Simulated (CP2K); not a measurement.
# C2H7NOSi (SMILES C1N[SiH2]CO1): GFN2-xTB

What is the energy difference between two shapes of C2H7NOSi at GFN2-xTB? 

The calculation is run with CP2K 2026.2.

1 further run of the same task is left out (it didn't finish).

## (1) The system as given

C2H7NOSi has 12 atoms, charge 0, and is taken as a singlet. SMILES: `C1N[SiH2]CO1`. Geometry: a rough force-field guess. This is one conformer, not always the lowest.

Bond lengths: C1–N2 1.433 Å, N2–Si3 1.726 Å, Si3–C4 1.834 Å, C1–O5 1.436 Å, C4–O5 1.494 Å, C1–H6 1.168 Å, C1–H7 1.114 Å, N2–H8 0.977 Å, Si3–H9 1.503 Å, Si3–H10 1.515 Å, C4–H11 1.136 Å, C4–H12 1.043 Å. Some angles: C1–N2–Si3 106.5°, N2–C1–O5 114.2°, N2–Si3–C4 93.0°, Si3–C4–O5 107.2°, C1–O5–C4 103.1°, C1–N2–H8 108.5°, Si3–N2–H8 105.3°, N2–C1–H6 109.5°, N2–C1–H7 112.5°, O5–C1–H6 106.7°.

## (2) Energy and forces at GFN2-xTB

The input, job.inp:

```
&GLOBAL
   PROJECT job
   RUN_TYPE ENERGY_FORCE
   PRINT_LEVEL MEDIUM
&END GLOBAL
&FORCE_EVAL
   METHOD Quickstep
   &DFT
      CHARGE 0
      MULTIPLICITY 1
      &QS
         METHOD XTB
         EPS_DEFAULT 1.0E-10
         &XTB
            GFN_TYPE TBLITE
            &TBLITE
               METHOD GFN2
            &END TBLITE
            CHECK_ATOMIC_CHARGES F
         &END XTB
      &END QS
      # isolated system
      &POISSON
         PERIODIC NONE
         POISSON_SOLVER ANALYTIC
      &END POISSON
      &SCF
         SCF_GUESS ATOMIC
         EPS_SCF 1.0E-06
         MAX_SCF 150
         ADDED_MOS 8
         &DIAGONALIZATION
            ALGORITHM STANDARD
         &END DIAGONALIZATION
         &MIXING
            METHOD DIRECT_P_MIXING
            ALPHA 0.4
         &END MIXING
         &SMEAR ON
            METHOD FERMI_DIRAC
            ELECTRONIC_TEMPERATURE [K] 300
         &END SMEAR
      &END SCF
      &PRINT
         &MOMENTS
            PERIODIC F
            REFERENCE COM
            MAX_MOMENT 1
         &END MOMENTS
         &MO ON
            ENERGIES T
            OCCUPATION_NUMBERS T
            NDIGITS 6
            &EACH
               QS_SCF 0
            &END EACH
            ADD_LAST NUMERIC
         &END MO
         &HIRSHFELD OFF
         &END HIRSHFELD
      &END PRINT
   &END DFT
   # structure
   &SUBSYS
      &CELL
         ABC [angstrom] 13.8 13.8 13.6
         PERIODIC NONE
      &END CELL
      &COORD
         C     -0.610900     1.132000    -0.358600
         N     -0.093800     0.855700     0.949500
         Si     0.795000    -0.619100     0.825100
         C      0.158100    -0.971600    -0.858300
         O     -0.982700    -0.038100    -1.103900
         H     -1.570100     1.792000    -0.267800
         H      0.080600     1.758400    -0.966800
         H     -0.843700     0.655500     1.543300
         H      0.365100    -1.491400     1.970900
         H      2.274200    -0.293600     0.830700
         H     -0.343100    -1.990400    -0.900700
         H      0.848200    -0.844500    -1.629400
      &END COORD
      &TOPOLOGY
         &CENTER_COORDINATES
         &END CENTER_COORDINATES
      &END TOPOLOGY
   &END SUBSYS
   &PRINT
      &FORCES ON
      &END FORCES
   &END PRINT
&END FORCE_EVAL
```

Run with:

```
$ OMP_NUM_THREADS=1 cp2k.psmp -i job.inp > job.out 2>&1
```

Standard output:

```text
CP2K| version string:                                       CP2K version 2026.2
[...]
 GLOBAL| Method name                                                        CP2K
[...]
 GLOBAL| Run type                                                   ENERGY_FORCE
[...]
                             - Atoms:                                         12
[...]
                             - Spherical basis functions:                     32
[...]
 Number of electrons:                                                         30
[...]
  *** SCF run converged in    20 steps ***
[...]
  Fermi energy:                                                -0.23570401454369
[...]
 TB_DIPOLE| Moment [Debye]          1.69355786      -0.97099494       1.72964769
 TB_DIPOLE| Derivative [a.u.]       0.00000000       0.00000000       0.00000000
[...]
 ENERGY| Total FORCE_EVAL ( QS ) energy [hartree]            -16.552380909653582
 FORCES| Atomic forces [hartree/bohr]
 FORCES|   Atom     x               y               z               |f|
 FORCES|      1 -4.29724130E-02  2.84797925E-02 -1.65846906E-02   5.41551366E-02
 FORCES|      2  1.31506145E-02  6.02707296E-03 -2.11500636E-02   2.56240016E-02
 FORCES|      3  3.39677893E-02 -1.00848295E-03  4.03190539E-02   5.27300090E-02
 FORCES|      4 -7.03477817E-02 -2.59978769E-02 -1.44959847E-02   7.63860822E-02
 FORCES|      5  4.18779443E-02  2.28200018E-04  2.89787522E-02   5.09272262E-02
 FORCES|      6  2.44051016E-02 -2.12719318E-02 -2.87534069E-03   3.25018714E-02
 FORCES|      7  1.90159610E-03 -9.93398282E-03  8.42001373E-03   1.31604222E-02
 FORCES|      8 -2.62065971E-02  5.54022268E-03  2.25909660E-02   3.50404272E-02
 FORCES|      9  5.46889916E-03  4.31124583E-03 -1.24427276E-02   1.42589330E-02
 FORCES|     10 -1.50505576E-02 -4.39763499E-03 -4.82664562E-04   1.56873020E-02
 FORCES|     11  1.39834176E-02  1.82673516E-02 -6.81882063E-03   2.39943414E-02
 FORCES|     12  1.98219869E-02 -2.43976227E-04 -2.54584933E-02   3.22661675E-02
 FORCES| Sum    -1.97758476E-16 -9.74426703E-17  1.28369537E-16
[...]
```

Run time: 0.89 s. Hardware: 1 thread of Intel Xeon 6975P-C (Granite Rapids), shared host; peak memory 0.19 GiB.

## (3) The distorted shape at the same level

The input, molecule.inp:

```
&GLOBAL
  PROJECT molecule
  RUN_TYPE ENERGY_FORCE
  PRINT_LEVEL MEDIUM
&END GLOBAL

&FORCE_EVAL
  METHOD Quickstep
  &DFT
    &QS
      METHOD XTB
      EPS_DEFAULT 1.0E-10
      &XTB
        GFN_TYPE TBLITE
        &TBLITE
          METHOD GFN2
        &END TBLITE
        CHECK_ATOMIC_CHARGES F
      &END XTB
    &END QS
    ! isolated system
    &POISSON
      PERIODIC NONE
      POISSON_SOLVER ANALYTIC
    &END POISSON
    &SCF
      SCF_GUESS ATOMIC
      EPS_SCF 1.0E-06
      MAX_SCF 150
      ADDED_MOS 8
      &DIAGONALIZATION
        ALGORITHM STANDARD
      &END DIAGONALIZATION
      &MIXING
        METHOD DIRECT_P_MIXING
        ALPHA 0.4
      &END MIXING
      &SMEAR ON
        METHOD FERMI_DIRAC
        ELECTRONIC_TEMPERATURE [K] 300
      &END SMEAR
    &END SCF
    &PRINT
      &MOMENTS
        PERIODIC F
        REFERENCE COM
        MAX_MOMENT 1
      &END MOMENTS
      &MO ON
        ENERGIES T
        OCCUPATION_NUMBERS T
        NDIGITS 6
        &EACH
          QS_SCF 0
        &END EACH
        ADD_LAST NUMERIC
      &END MO
      &HIRSHFELD OFF
      &END HIRSHFELD
    &END PRINT
  &END DFT
  ! structure
  &SUBSYS
    ! box in angstrom
    &CELL
      ABC 13.9 14 13.7
      PERIODIC NONE
    &END CELL
    &COORD
      C     -0.422429     1.083493    -0.339688
      N     -0.170716     1.013610     0.935179
      Si     0.834185    -0.714301     0.875521
      C      0.133407    -1.154780    -0.797656
      O     -0.961050     0.049166    -1.057470
      H     -1.529532     1.795948    -0.173450
      H      0.097920     1.918259    -0.875244
      H     -0.769012     0.460911     1.486884
      H      0.441166    -1.488609     1.983052
      H      2.406338    -0.319667     0.800416
      H     -0.292458    -2.073853    -0.926964
      H      0.816843    -0.887536    -1.695098
    &END COORD
    &TOPOLOGY
      &CENTER_COORDINATES
      &END CENTER_COORDINATES
    &END TOPOLOGY
  &END SUBSYS
  ! extra output
  &PRINT
    &FORCES ON
    &END FORCES
  &END PRINT
&END FORCE_EVAL
```

Run with:

```
$ OMP_NUM_THREADS=1 cp2k.psmp molecule.inp > molecule.out
```

Standard output:

```text
CP2K| version string:                                       CP2K version 2026.2
[...]
 GLOBAL| Method name                                                        CP2K
[...]
 GLOBAL| Run type                                                   ENERGY_FORCE
[...]
                             - Atoms:                                         12
[...]
                             - Spherical basis functions:                     32
[...]
 Number of electrons:                                                         30
[...]
  *** SCF run converged in    23 steps ***
[...]
  Fermi energy:                                                -0.26723343919779
[...]
 TB_DIPOLE| Moment [Debye]          2.52193655      -2.74545617       1.87036158
 TB_DIPOLE| Derivative [a.u.]       0.00000000       0.00000000       0.00000000
[...]
 ENERGY| Total FORCE_EVAL ( QS ) energy [hartree]            -16.450099908523431
 FORCES| Atomic forces [hartree/bohr]
 FORCES|   Atom     x               y               z               |f|
 FORCES|      1 -1.31476991E-01  9.89727523E-02 -7.07277618E-02   1.79120689E-01
 FORCES|      2  1.10834776E-01 -7.65195429E-02  8.42645027E-02   1.58871314E-01
 FORCES|      3  4.19761576E-02  5.88134237E-02 -6.91839225E-03   7.25870564E-02
 FORCES|      4  5.34510767E-03  8.87090070E-02 -4.58555099E-02   1.00002929E-01
 FORCES|      5  5.48934810E-02 -5.54660118E-02  1.64798854E-02   7.97581302E-02
 FORCES|      6  2.44973021E-02 -1.78088450E-02 -2.57721259E-02   3.97677664E-02
 FORCES|      7  1.40367617E-02 -2.73750183E-02  1.38649535E-04   3.07642898E-02
 FORCES|      8 -4.24100854E-02  7.04013505E-03  1.21005377E-02   4.46609658E-02
 FORCES|      9 -4.84963054E-03 -1.38920077E-02  1.61597674E-02   2.18550881E-02
 FORCES|     10 -3.35541978E-02 -1.02660971E-02  1.12697441E-03   3.51076489E-02
 FORCES|     11 -2.61369714E-02 -3.65185353E-02 -8.97349199E-03   4.57959414E-02
 FORCES|     12 -1.31557097E-02 -1.56892601E-02  2.79769646E-02   3.46689505E-02
 FORCES| Sum    -1.11022302E-16  2.42861287E-17 -2.77555756E-16
[...]
```

It took 0.91 s on 1 thread of Intel Xeon 6975P-C (Granite Rapids), shared host; peak memory 0.18 GiB.

## (4) Outcome

At GFN2-xTB:

| quantity | value |
| --- | --- |
| first shape: total energy | -16.55238 Eh |
| first shape: dipole moment (from atomic charges alone) | 2.61 D |
| first shape: HOMO energy | -10.75 eV |
| first shape: LUMO energy | -5.52 eV |
| first shape: HOMO–LUMO gap | 5.23 eV |
| first shape: largest force on an atom | 3.928 eV/Å |
| distorted shape: total energy | -16.45010 Eh |
| distorted shape: dipole moment (from atomic charges alone) | 4.17 D |
| distorted shape: HOMO energy | -9.99 eV |
| distorted shape: LUMO energy | -6.38 eV |
| distorted shape: HOMO–LUMO gap | 3.61 eV |
| distorted shape: largest force on an atom | 9.211 eV/Å |
| energy change with the atoms displaced | 2.783 eV |

With the atoms displaced the energy rises by 2.78 eV (64 kcal/mol). The first shape isn't relaxed at this level, so the change isn't measured from a minimum. The largest force (first shape) is 3.93 eV/Å: the shape isn't a stationary point for this species at this level. The dipole (first shape) comes from point charges on the atoms alone, without atomic dipoles, so it is partial. The dipole (distorted shape) comes from point charges on the atoms alone, without atomic dipoles, so it is partial.
